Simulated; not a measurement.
**C2H3B: interaction energy of a dimer with the counterpoise correction in Python**

How strongly do two molecules of C2H3B bind, and how much of that is basis error? Wanted for C2H3B: the interaction energy of a dimer with the counterpoise correction.

All numbers are computed with an electronic-structure code, driven from Python. Level of theory: MP2/cc-pVDZ.

## Step 1: Starting point

Bond lengths: B1–C2 1.442 Å, B1–C3 1.416 Å, C2–C3 1.405 Å, B1–H4 1.165 Å, C2–H5 1.101 Å, C3–H6 1.107 Å. Angles: B1–C2–C3 59.7°, B1–C2–H5 149.4°, C3–C2–H5 150.9°, C2–B1–C3 58.9°, C2–B1–H4 149.8°, C3–B1–H4 150.6°, B1–C3–C2 61.5°, B1–C3–H6 151.9°, C2–C3–H6 146.6°.

The script holds or builds the structure itself.

## Step 2: The script

Contents of c2h3b.py:

```python
import logging
import sys

import dft as az

logging.basicConfig(stream=sys.stdout, format="%(name)s: %(message)s")
log = logging.getLogger("c2h3b")
log.setLevel(logging.INFO)

BASIS = "cc-pVDZ"
LEVEL = "mp2"

FIRST = [
    ("B", (-0.8032, 0.0079, -0.1977)),
    ("C", (0.5875, -0.0913, -0.5658)),
    ("C", (0.2186, 0.0487, 0.7823)),
    ("H", (-1.92, 0.1295, -0.5049)),
    ("H", (1.3542, -0.2163, -1.3455)),
    ("H", (0.563, 0.1217, 1.8317)),
]
SECOND = [
    ("B", (3.6287, -0.0763, 3.3577)),
    ("C", (2.3575, -0.4877, 3.9003)),
    ("C", (3.3601, -1.4373, 3.6433)),
    ("H", (4.3026, 0.7475, 2.8849)),
    ("H", (1.3547, -0.223, 4.2685)),
    ("H", (3.6539, -2.5039, 3.6804)),
]

def energy(atoms, ghosts=()):
    molecule = az.Crystal.molecule()
    for symbol, xyz in atoms:
        molecule = molecule.atom(symbol, xyz)
    calc = (
        molecule.calculation()
        .basis(gaussian=BASIS)
        .correlation(LEVEL)
    )
    deck = calc.input()
    if ghosts:
        deck = deck.set(az.key.basis.gaussian.ghost_atoms, [{"symbol": s, "position_ang": list(xyz)} for s, xyz in ghosts])
    return az.Session.from_dict(deck).plan().execute().report["free_energy_ev"]

both = energy(FIRST + SECOND)
alone = energy(FIRST) + energy(SECOND)
ghosted = energy(FIRST, SECOND) + energy(SECOND, FIRST)
log.info(f"dimer {both:.6f} eV")
log.info(f"interaction, uncorrected   {(both - alone):8.3f} eV")
log.info(f"interaction, counterpoise  {(both - ghosted):8.3f} eV")
log.info(f"basis-set superposition    {(alone - ghosted):8.3f} eV")
```

## Step 3: The run

Command:

```
python c2h3b.py
```

The program printed:

```text
c2h3b: dimer -5574.465737 eV
c2h3b: interaction, uncorrected     -0.026 eV
c2h3b: interaction, counterpoise    -0.010 eV
c2h3b: basis-set superposition       0.017 eV
```

It took 3.7 s on 1 thread of Arm Neoverse V2, shared host; peak memory 0.23 GiB.

Lines on the test bed's own set-up are left out of the output.

## Step 4: Run by run

From the records of these 5 runs:

| run | system | ghost atoms | energy (eV) | iterations in all | CPU time (s) |
| --- | --- | --- | --- | --- | --- |
| 1 | C4H6B2 | not set | -5574.4657 | 14 | 1.3 |
| 2 | C2H3B | not set | -2787.2196 | 10 | 0.21 |
| 3 | C2H3B | not set | -2787.2197 | 10 | 0.21 |
| 4 | C2H3B | a list of 6 | -2787.2270 | 11 | 0.78 |
| 5 | C2H3B | a list of 6 | -2787.2291 | 11 | 0.79 |

Totals carry meaning only in balanced differences at one level of theory.

## Step 5: Summary of results

| quantity | value |
| --- | --- |
| interaction energy, uncorrected | -0.026 eV |
| interaction energy, counterpoise | -0.010 eV |
| runs compared | 5 |

In words: The counterpoise correction takes away 62 % of the apparent binding. Uncorrected it is -0.026 eV, with the counterpoise correction -0.010 eV; the difference, 0.02 eV, is the superposition error. The dimer is a generated trial pose of unrelaxed monomers, not a minimum, so the figure is no binding energy, and the basis set is small.
